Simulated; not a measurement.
# An N vacancy in wurtzite AlN, 95 atoms, charge 0, part 3 of 4

PAW. Earlier steps stand in the parts before.

### Step 4. Nudged elastic band for the jump

The input, in.yaml:

```yaml
crystal:
  lattice:
    - [9.341448, 0.000000, 0.000000]
    - [0.000000, 10.786575, 0.000000]
    - [0.000000, 0.000000, 9.967057]
  atoms:
    - { symbol: Al, position: [0.166725, 0.082361, 0.248595] }
    - { symbol: Al, position: [0.166793, 0.083926, 0.748636] }
    - { symbol: Al, position: [0.000289, 0.333115, 0.248302] }
    - { symbol: Al, position: [0.000241, 0.333613, 0.748541] }
    # ... 12 atom lines left out here ...
    - { symbol: Al, position: [0.500163, 0.574094, 0.248600], spin: 0.25 }
    # ... 17 atom lines left out here ...
    - { symbol: Al, position: [0.500083, 0.418143, 0.489022], spin: 0.25 }
    # ... 1 atom line left out here ...
    - { symbol: Al, position: [0.341782, 0.671315, 0.503234], spin: 0.25 }
    # ... 5 atom lines left out here ...
    - { symbol: Al, position: [0.658639, 0.671350, 0.503274], spin: 0.25 }
    # ... 15 atom lines left out here ...
    - { symbol: N, position: [0.500319, 0.410040, 0.183123] }
    - { symbol: N, position: [0.500201, 0.419692, 0.682848] }
    - { symbol: N, position: [0.336158, 0.664723, 0.192185] }
    - { symbol: N, position: [0.331570, 0.667844, 0.693789] }
    # ... 4 atom lines left out here ...
    - { symbol: N, position: [0.664295, 0.664642, 0.192221] }
    - { symbol: N, position: [0.668972, 0.667880, 0.693901] }
    # ... 27 atom lines left out here ...
  symmetry: { detect: false }
kpoints:
  mp_grid: { grid: [1, 1, 1], shift: [0.25, 0.25, 0.25] }
hamiltonian:
  xc: pbesol
magnetization:
  spin_polarized: true
scf:
  occupations: { method: fermi_dirac, width: 0.01 }
neb:
  images: 5
  f_tol: 0.06
  max_iterations: 90
  relax_end_points: true
  final_atoms:
    - { symbol: Al, position: [0.166725, 0.082361, 0.248595] }
    - { symbol: Al, position: [0.166793, 0.083926, 0.748636] }
    - { symbol: Al, position: [0.000289, 0.333115, 0.248302] }
    - { symbol: Al, position: [0.000241, 0.333613, 0.748541] }
    # ... 12 atom lines left out here ...
    - { symbol: Al, position: [0.500163, 0.574094, 0.248600], spin: 0.25 }
    # ... 17 atom lines left out here ...
    - { symbol: Al, position: [0.500083, 0.418143, 0.489022], spin: 0.25 }
    # ... 1 atom line left out here ...
    - { symbol: Al, position: [0.341782, 0.671315, 0.503234], spin: 0.25 }
    # ... 5 atom lines left out here ...
    - { symbol: Al, position: [0.658639, 0.671350, 0.503274], spin: 0.25 }
    # ... 15 atom lines left out here ...
    - { symbol: N, position: [0.500319, 0.410040, 0.183123] }
    - { symbol: N, position: [0.500201, 0.419692, 0.682848] }
    - { symbol: N, position: [0.336158, 0.664723, 0.192185] }
    - { symbol: N, position: [0.500000, 0.583330, 0.439500] }
    # ... 4 atom lines left out here ...
    - { symbol: N, position: [0.664295, 0.664642, 0.192221] }
    - { symbol: N, position: [0.668972, 0.667880, 0.693901] }
    # ... 27 atom lines left out here ...
```

The run is started by

```sh
dft run in.yaml --threads 4 --pin off --max-ram 42750MiB --runs-dir r --events-out ev --progress --plain --backend cuda --devices 0, --max-vram 37GiB
```

What it wrote:

```text
Pseudopotentials: kind: paw
Functional definition: PBEsol
  exchange = pbesol_x
  correlation = pbesol_c
parallel-image band execution: 3 concurrent image workers
NEB image 0
Crystal: 95 atoms, lattice volume = 1004.303 Å³
Basis set: ecut = 420 eV, 19611 PW (Γ), exchange–correlation on 128×150×144 points (8 copies of the dense FFT grid, shifted against one another)
Bands: 285, of which v1, the nominal top of the filled ones, is band 190 counted from 1 (189 counted from 0)
Symmetry: 1 space group operations
k-points: 1
Non-local potential: Al, projectors of the file, l = 0: 2, l = 1: 2, l = 2: 1
Non-local potential: N, projectors of the file, l = 0: 2, l = 1: 2, l = 2: 1
PAW form: soft (Blöchl's): semilocal exchange-correlation on the pseudo side does not see the compensation charge
PAW frozen core: Al, regenerated for the run's functional, and the local potential with it (the file was generated under x = pbe(κ = 0.804, μ = 0.2195149727645171), c = pbe(β = 0.06672455060314922))
PAW frozen core: N, regenerated for the run's functional, and the local potential with it (the file was generated under x = pbe(κ = 0.804, μ = 0.2195149727645171), c = pbe(β = 0.06672455060314922))
PAW one-centre angular grid: Al, 110 points (default); XC on 64 Gauss nodes
PAW one-centre angular grid: N, 110 points (default); XC on 64 Gauss nodes
Initial density: superposition of atomic densities (chi_scale 0.1, normalization cell, long waves kept (reshape's long-wave potential 0.21 eV rms))
Starting moments: Σ|m| = 1 μB on 4 of 95 sites
Initial wavefunctions: pseudopotential atomic-orbital guess
Functional: x = pbesol(κ = 0.804, μ = 0.12345679012345678), c = pbesol(β = 0.046)
SCF iter   1: F=—  HF=-43163.878220 eV  |F-HF|=—  |Δ(HF+E_count)|=         —  Δρ=6.45e-2 (↑6.45e-2 ↓6.41e-2)  dr2=2.05e2  dr2_m=4.61e-2  M=1.000 μB ∫|m|=1.046 μB  β_m=0.30  ethr=3.10e-3  ⟨swp⟩=6.0  Hψ=2223  notcnv=0  defer=129
preconditioner: auto → Resta (q_TF=auto, 2.319 Å⁻¹)  ε∞=3.7  [insulator: Δε(μ)=0.167 eV  Ē_g=14.012 eV  σ=0.010 eV  W_gap=1.00  n_scr=206 (ndim 8)  ℏωp=22.8 eV  f_vac=0.000  D(μ)=0.05/eV (n_scr^D=0)  ε∞_Penn≈3.7]
spin=Collinear: Resta preconditioning applied to the charge; magnetization (m = ρ↑ − ρ↓) channel mixes plain (no charge-response kernel on spin).
[... 13 lines of SCF cycles left out ...]
SCF iter  12: F=-43101.554360 eV  HF=-43101.554360 eV  |F-HF|=2.47e-8  |Δ(HF+E_count)|=   6.61e-8  Δρ=1.01e-6 (↑9.83e-7 ↓1.01e-6)  dr2=3.35e-8  dr2_m=1.12e-9  M=1.000 μB ∫|m|=1.077 μB  β_m=0.75  ethr=2.64e-11  ⟨swp⟩=3.0  Hψ=1336  notcnv=0
SCF iter  13: F=-43101.554360 eV  HF=-43101.554360 eV  |F-HF|=3.49e-10  |Δ(HF+E_count)|=  5.82e-10  Δρ=2.88e-7 (↑2.76e-7 ↓2.88e-7)  dr2=1.69e-9  dr2_m=2.74e-10  M=1.000 μB ∫|m|=1.077 μB  ethr=8.85e-12  ⟨swp⟩=1.0  Hψ=1337  notcnv=0
SCF 1 converged in 13 iterations: F = -43101.554360 eV  dr2 = 1.69e-9
NSCF: frozen V_eff on 1 k-points
NEB image 6
[... 2 lines left out ...]
spin=Collinear: Resta preconditioning applied to the charge; magnetization (m = ρ↑ − ρ↓) channel mixes plain (no charge-response kernel on spin).
[... 4 lines left out ...]
spin-set hold released at iteration 6 (site moments contracting): the magnetisation degrees of freedom join the quasi-Newton model from the next iteration; the mixer history was flushed
NSCF: frozen V_eff on 1 k-points
NEB end point (image 0): max|allowed force component| = 1.720e-2 eV/Å (the criterion of neb.relax_end_points is 1.200e-2)
NEB end point (image 6): max|allowed force component| = 1.126e0 eV/Å (the criterion of neb.relax_end_points is 1.200e-2)
NEB image 0, for its relaxation
[... 1 line left out ...]
Starting moments: Σ|m| = 1 μB on 4 of 95 sites; this step starts from the density that it was given
[... 1 line left out ...]
[... from here the SCF cycle lines were not kept, up to the last twenty ...]
[... 1 line left out ...]
spin=Collinear: Resta preconditioning applied to the charge; magnetization (m = ρ↑ − ρ↓) channel mixes plain (no charge-response kernel on spin).
NEB image 0, for its relaxation
spin=Collinear: Resta preconditioning applied to the charge; magnetization (m = ρ↑ − ρ↓) channel mixes plain (no charge-response kernel on spin).
NEB image 0
spin=Collinear: Resta preconditioning applied to the charge; magnetization (m = ρ↑ − ρ↓) channel mixes plain (no charge-response kernel on spin).
NSCF: frozen V_eff on 1 k-points
NEB end point (image 0): relaxed in 7 SCF iterations, 0.000154 eV lower, largest move of an atom 0.003 Å; moment 1.000 (absolute 1.083) to 1.000 (absolute 1.083) μB; not tested for a saddle point
NEB image 6, for its relaxation
[... 1 line left out ...]
spin=Collinear: Resta preconditioning applied to the charge; magnetization (m = ρ↑ − ρ↓) channel mixes plain (no charge-response kernel on spin).
NEB image 6, for its relaxation
[... 1 line left out ...]
spin=Collinear: Resta preconditioning applied to the charge; magnetization (m = ρ↑ − ρ↓) channel mixes plain (no charge-response kernel on spin).
NEB image 6, for its relaxation
[... 1 line left out ...]
spin=Collinear: Resta preconditioning applied to the charge; magnetization (m = ρ↑ − ρ↓) channel mixes plain (no charge-response kernel on spin).
NEB image 6, for its relaxation
[... 1 line left out ...]
spin=Collinear: Resta preconditioning applied to the charge; magnetization (m = ρ↑ − ρ↓) channel mixes plain (no charge-response kernel on spin).
NEB image 6, for its relaxation
[... 1 line left out ...]
spin=Collinear: Resta preconditioning applied to the charge; magnetization (m = ρ↑ − ρ↓) channel mixes plain (no charge-response kernel on spin).
NEB image 6, for its relaxation
[... 1 line left out ...]
spin=Collinear: Resta preconditioning applied to the charge; magnetization (m = ρ↑ − ρ↓) channel mixes plain (no charge-response kernel on spin).
NEB image 6, for its relaxation
[... 1 line left out ...]
spin=Collinear: Resta preconditioning applied to the charge; magnetization (m = ρ↑ − ρ↓) channel mixes plain (no charge-response kernel on spin).
NEB image 6, for its relaxation
[... 1 line left out ...]
spin=Collinear: Resta preconditioning applied to the charge; magnetization (m = ρ↑ − ρ↓) channel mixes plain (no charge-response kernel on spin).
NEB image 6, for its relaxation
[... 1 line left out ...]
spin=Collinear: Resta preconditioning applied to the charge; magnetization (m = ρ↑ − ρ↓) channel mixes plain (no charge-response kernel on spin).
NEB image 6, for its relaxation
[... 1 line left out ...]
spin=Collinear: Resta preconditioning applied to the charge; magnetization (m = ρ↑ − ρ↓) channel mixes plain (no charge-response kernel on spin).
NEB image 6
spin=Collinear: Resta preconditioning applied to the charge; magnetization (m = ρ↑ − ρ↓) channel mixes plain (no charge-response kernel on spin).
NSCF: frozen V_eff on 1 k-points
NEB end point (image 6): relaxed in 72 SCF iterations, 0.452418 eV lower, largest move of an atom 0.129 Å; moment 1.000 (absolute 1.069) to 1.000 (absolute 1.081) μB; not tested for a saddle point
NEB image 1
[... 2 lines left out ...]
spin=Collinear: Resta preconditioning applied to the charge; magnetization (m = ρ↑ − ρ↓) channel mixes plain (no charge-response kernel on spin).
[... 1 line left out ...]
spin-set hold released at iteration 6 (site moments contracting): the magnetisation degrees of freedom join the quasi-Newton model from the next iteration; the mixer history was flushed
NEB image 2
[... 2 lines left out ...]
spin=Collinear: Kerker preconditioning applied to the charge; magnetization (m = ρ↑ − ρ↓) channel mixes plain (no charge-response kernel on spin).
[... 1 line left out ...]
spin=Collinear: Resta preconditioning applied to the charge; magnetization (m = ρ↑ − ρ↓) channel mixes plain (no charge-response kernel on spin).
[... 1 line left out ...]
spin-set hold released at iteration 7 (site moments contracting): the magnetisation degrees of freedom join the quasi-Newton model from the next iteration; the mixer history was flushed
NEB image 3
[... 2 lines left out ...]
spin=Collinear: Resta preconditioning applied to the charge; magnetization (m = ρ↑ − ρ↓) channel mixes plain (no charge-response kernel on spin).
[... 1 line left out ...]
spin-set hold released at iteration 6 (site moments contracting): the magnetisation degrees of freedom join the quasi-Newton model from the next iteration; the mixer history was flushed
NEB image 4
[... 1 line left out ...]
spin=Collinear: Resta preconditioning applied to the charge; magnetization (m = ρ↑ − ρ↓) channel mixes plain (no charge-response kernel on spin).
[... 1 line left out ...]
spin-set hold released at iteration 6 (site moments contracting): the magnetisation degrees of freedom join the quasi-Newton model from the next iteration; the mixer history was flushed
NEB image 5
[... 1 line left out ...]
spin=Collinear: Resta preconditioning applied to the charge; magnetization (m = ρ↑ − ρ↓) channel mixes plain (no charge-response kernel on spin).
[... 1 line left out ...]
spin-set hold released at iteration 6 (site moments contracting): the magnetisation degrees of freedom join the quasi-Newton model from the next iteration; the mixer history was flushed
NEB iter   1: max|band force component| = 8.347e1 eV/Å  barrier→ = 27.7554 eV  barrier← = 27.7612 eV  Δτ_max = 0.1841 Å  (102 SCF iters)
[... from here on, the SCF cycles and remarks between the steps are left out, and one step in 2 is shown ...]
NEB iter   2: max|band force component| = 1.700e1 eV/Å  barrier→ = 6.7888 eV  barrier← = 6.7946 eV  Δτ_max = 0.1001 Å  (50 SCF iters)
NEB iter   4: max|band force component| = 4.002e0 eV/Å  barrier→ = 3.6129 eV  barrier← = 3.6187 eV  Δτ_max = 0.1995 Å  (46 SCF iters)
NEB iter   6: max|band force component| = 1.411e0 eV/Å  barrier→ = 3.2842 eV  barrier← = 3.2900 eV  Δτ_max = 0.0858 Å  (45 SCF iters)
NEB iter   8: max|band force component| = 1.183e0 eV/Å  barrier→ = 3.2413 eV  barrier← = 3.2471 eV  CI = image 3  Δτ_max = 0.1938 Å  (42 SCF iters)
NEB iter  10: max|band force component| = 3.275e-1 eV/Å  barrier→ = 3.4565 eV  barrier← = 3.4623 eV  CI = image 3  Δτ_max = 0.0226 Å  (41 SCF iters)
NEB iter  12: max|band force component| = 8.951e-2 eV/Å  barrier→ = 3.4527 eV  barrier← = 3.4585 eV  CI = image 3  Δτ_max = 0.0068 Å  (32 SCF iters)
NEB iter  14: max|band force component| = 1.079e-1 eV/Å  barrier→ = 3.4495 eV  barrier← = 3.4553 eV  CI = image 3  Δτ_max = 0.0271 Å  (27 SCF iters)
NEB iter  16: max|band force component| = 1.302e-1 eV/Å  barrier→ = 3.4370 eV  barrier← = 3.4428 eV  CI = image 3  Δτ_max = 0.0482 Å  (33 SCF iters)
NEB iter  18: max|band force component| = 9.220e-2 eV/Å  barrier→ = 3.4293 eV  barrier← = 3.4351 eV  CI = image 3  Δτ_max = 0.0153 Å  (36 SCF iters)
NEB iter  20: max|band force component| = 2.136e-2 eV/Å  barrier→ = 3.4287 eV  barrier← = 3.4345 eV  CI = image 3  Δτ_max = 0.0000 Å  (27 SCF iters)
NEB iter  21: max|band force component| = 2.136e-2 eV/Å  barrier→ = 3.4287 eV  barrier← = 3.4345 eV  CI = image 3  Δτ_max = 0.0000 Å  (324 SCF iters)
  M     (μB):  +1.0000  +1.0000  +1.0000  +1.0000  +1.0000  +1.0000  +1.0000
  M_abs (μB):   1.0831   1.0772   1.0811   1.0993   1.0594   1.0701   1.0810
SCF converged after 7 iterations
Magnetization: 1.0000 μB (190.0000 up, 189.0000 down)
Absolute magnetization: 1.0993 μB (∫|ρ↑−ρ↓|, with the PAW one-centre terms)
Spin contamination: 0.0045 ħ² per cell (⟨S²⟩ above its minimum at these occupations)
Per-site moments (μB) at R_I (Å): [(3.522268322412681e-5, 0.7781632334045814), (0.0015072597201902863, 0.7747882693853778), (3.743008760168688e-5, 0.7790037125657675), (8.608828790863387e-6, 0.7755811820869765), (3.6010881305146695e-5, 0.7782382874473578), (0.0005233997292532881, 0.7793554912183186), (3.617371177411577e-5, 0.7799293674185569), (0.0001537548828895527, 0.7663858762718205), (-2.61881 [...]
Free energy (F): -43098.125848 eV
Harris-Foulkes:  -43098.125848 eV  (|F-HF|=8.73e-11)
Internal energy: -43098.125848 eV  (E = F + TS)
E sigma→0 (E₀):  -43098.125848 eV
Fermi energy:    9.556601 eV
--- Per-component energies (eV) ---
  E_band       = 664.380205
  E_kinetic    = 7481.714789
  E_local      = -10722.553086  (includes V_loc(G=0)·N_el)
  E_nonlocal   = 2626.721819
  E_hartree    = 3726.951227
  E_xc         = -4770.057118
  E_vxc        = -5077.691594  (∫ρ·V_xc dr)
  E_paw        = -27607.697965  (= ΣΔE_a)
  E_vpaw       = -1097.717877  (= ΣTr[D̂ρ^β])
  E_aug_tail   = 0.004405  (compensation charges beyond the density's cutoff)
  E_ewald      = -13835.449236
  E_core_change = 2.239318  (= ΣΔE_core)
  E_smearing   = -0.000000  (= −TS)
  E_closure    = 0.000000  (closes the sum)
  Σ components = -43098.125848   (vs F -43098.125848, Δ=0.00e0)
--- Forces (eV/Å), atoms counted from 1 ---
  atom   1  Al     0.00013189    -0.00039771     0.00002275
  atom   2  Al    -0.00032946    -0.00028520     0.00035641
[... 7 atoms left out ...]
  atom  10  Al    -0.00280858     0.00219033     0.00076942
[... 6 atoms left out ...]
  atom  17  Al     0.00094037     0.00056553    -0.00074521
  atom  18  Al    -0.00260631     0.00123221    -0.00315443
[... 16 atoms left out ...]
  atom  35  Al     0.00164480    -0.00589587    -0.00182141
[... 1 atom left out ...]
  atom  37  Al    -0.00137395     0.00112872    -0.01014444
[... 5 atoms left out ...]
  atom  43  Al    -0.00205201     0.00092061    -0.00048490
[... 15 atoms left out ...]
  atom  59  N      0.00034981     0.00016169     0.00065334
  atom  60  N     -0.00274892     0.00638526    -0.00191810
  atom  61  N     -0.00042292     0.00024945    -0.00132766
  atom  62  N      0.01646125    -0.00764285     0.01930643
[... 4 atoms left out ...]
  atom  67  N      0.00046765    -0.00065252    -0.00128434
  atom  68  N     -0.00239865    -0.00192509     0.00049923
[... 12 atoms left out ...]
  atom  81  N     -0.00382041    -0.00124310    -0.00035948
[... 14 atoms left out ...]
  max |Σ_I F_I| component: 4.35e-5 eV/Å
--- Band table (eV) ---
[... 2 lines left out ...]
--- NEB band (7 images, 21 band iterations, 1139 SCF iterations, 122 more in tests of the images' electronic states and relaxations of end points) ---
  forward barrier  = 3.428667 eV
  backward barrier = 3.434466 eV
  lagrangian_above_aufbau_ev (what the smearing adds, to first order; not taken off the barriers): saddle image -0.000000 eV, end points +0.000000 and +0.000000 eV
  climbing image's point = a first-order saddle point (lowest curvatures found: -4.94 and 1.70 eV/Å²)
  energies are F+E_penalty+E_count in eV, relative to image 0
  image     s (Å)  Δ vs image 0  max|band force component| (eV/Å)     M (μB)  M_abs (μB)
      0    0.0000      0.000000                                 —    +1.0000      1.0831
      1    0.6657      0.122684                          1.284e-3    +1.0000      1.0772
      2    1.3318      2.199208                          4.555e-3    +1.0000      1.0811
  *   3    1.9981      3.428667                          2.136e-2    +1.0000      1.0993
      4    2.7742      2.105055                          3.094e-3    +1.0000      1.0594
      5    3.5505      0.901892                          1.650e-3    +1.0000      1.0701
      6    4.3269     -0.005799                                 —    +1.0000      1.0810
  saddle-point geometry (image 3):
  cell:  # Å, volume = 1004.3029 Å³
    - [9.341448, 0.0, 0.0]
    - [0.0, 10.786575, 0.0]
    - [0.0, 0.0, 9.967057]
  atoms:
    - { symbol: Al, position: [0.16555193752365865, 0.0854931261553114, 0.24920309718502132] }
    - { symbol: Al, position: [0.16736871601983797, 0.08341365774046954, 0.7485956422938567] }
[... 14 atoms left out ...]
    - { symbol: Al, position: [0.5027040168320975, 0.5843646287639588, 0.24482086797742827] }
[... 17 atoms left out ...]
    - { symbol: Al, position: [0.48895591584031756, 0.42763038822649263, 0.5159836545740814] }
[... 1 atom left out ...]
    - { symbol: Al, position: [0.33213733218834984, 0.6665450828071426, 0.4556501655873334] }
[... 5 atoms left out ...]
    - { symbol: Al, position: [0.6554129341344002, 0.6659171559210523, 0.5027812860293879] }
[... 15 atoms left out ...]
    - { symbol: N, position: [0.4998208814390634, 0.4179889913797628, 0.18679088580775363] }
    - { symbol: N, position: [0.5105349205236662, 0.4000063394479091, 0.7038984305637851] }
    - { symbol: N, position: [0.3311460377084958, 0.6685304731196724, 0.1891412435170214] }
[... 5 atoms left out ...]
    - { symbol: N, position: [0.6674513973641761, 0.6683825861585243, 0.18501990602414414] }
    - { symbol: N, position: [0.6791964596893475, 0.6650196771255641, 0.6934714215066283] }
[... 27 atoms left out; the next input holds them all, rounded ...]
```

Run time: 4.2 min. Hardware: 1 × NVIDIA H100 80GB HBM3 with 4 threads of AMD EPYC 7R13, shared host; peak host memory 2.3 GiB.

The converged band, image by image:

| image | path (Å) | energy (eV) | N62: x | y | z (Å) |
| --- | --- | --- | --- | --- | --- |
| 0 | 0.00 | 0.000 | 3.098 | 7.203 | 6.913 |
| 1 | 0.67 | 0.123 | 3.223 | 7.105 | 6.711 |
| 2 | 1.33 | 2.199 | 3.490 | 6.755 | 6.354 |
| 3 | 2.00 | 3.429 | 3.864 | 6.454 | 5.948 |
| 4 | 2.77 | 2.105 | 4.402 | 6.375 | 5.467 |
| 5 | 3.55 | 0.902 | 4.556 | 6.332 | 4.816 |
| 6 | 4.33 | -0.006 | 4.736 | 6.256 | 4.318 |

At the highest image the nearest atoms to N62 are Al37 at 1.76 Å, Al18 at 1.81 Å, Al35 at 2.13 Å, Al43 at 2.55 Å, N60 at 2.56 Å.

The barrier read from these images is 3.43 eV, at the single k point (¼, ¼, ¼) in a cell of 95 atoms.

(Part 3 of 4 ends here.)
